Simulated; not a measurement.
# SrRh: one candidate of a structure search

Program: an electronic-structure code. Level of theory: DFT PBE, scalar-relativistic, plane waves, PAW. These are calculated values, not measurements.

### Step 1. Starting point

The structure is tetragonal, space group I4/mmm (No. 139). Conventional cell: a = 4.357 Å, b = 4.357 Å, c = 5.121 Å, α = 90.00°, β = 90.00°, γ = 90.00°. Sr (site symmetry 4/mmm) has 2 Rh at 2.56 Å as nearest neighbours. Around Rh (site symmetry 4/mmm) lie 2 Sr at 2.56 Å.

As a file:

```
Sr Rh
1.0
    -2.17855    2.17855    2.56026
     2.17855   -2.17855    2.56026
     2.17855    2.17855   -2.56026
Sr Rh
1 1
Cartesian
  0.0000 0.0000 0.0000
  0.0000 0.0000 2.5603
```

Recipe of the guess: random cell by space group and Wyckoff sites (I4/mmm, No. 139). Its size is a rough estimate.

### Step 2. A first look at the guess

Contents of input.yaml:

```yaml
crystal:
  lattice:
    - [-2.17854583, 2.17854583, 2.56026024]
    - [2.17854583, -2.17854583, 2.56026024]
    - [2.17854583, 2.17854583, -2.56026024]
  atoms:
    - { symbol: Sr, position: [0.0, 0.0, 0.0] }
    - { symbol: Rh, position: [0.5, 0.5, 0.0] }
basis:
  ecutwfc: 420
kpoints:
  mp_grid: { grid: [6, 6, 6] }
hamiltonian:
  xc: pbe
scf:
  occupations: { method: gaussian, width: 0.1 }
  lower_state_search: "off"
output:
  forces: true
  stress: true
  eigenvalues: true
```

The run is started by

```
dft run input.yaml --threads 1 --pin off --max-ram 2048MiB --backend cpu --events-out ev --progress --plain --runs-dir out
```

**Question.** How long does this run take on 1 thread of Arm Neoverse V2, shared host, and how much memory does it need?

About 1.4 s, with a peak of 0.29 GiB.
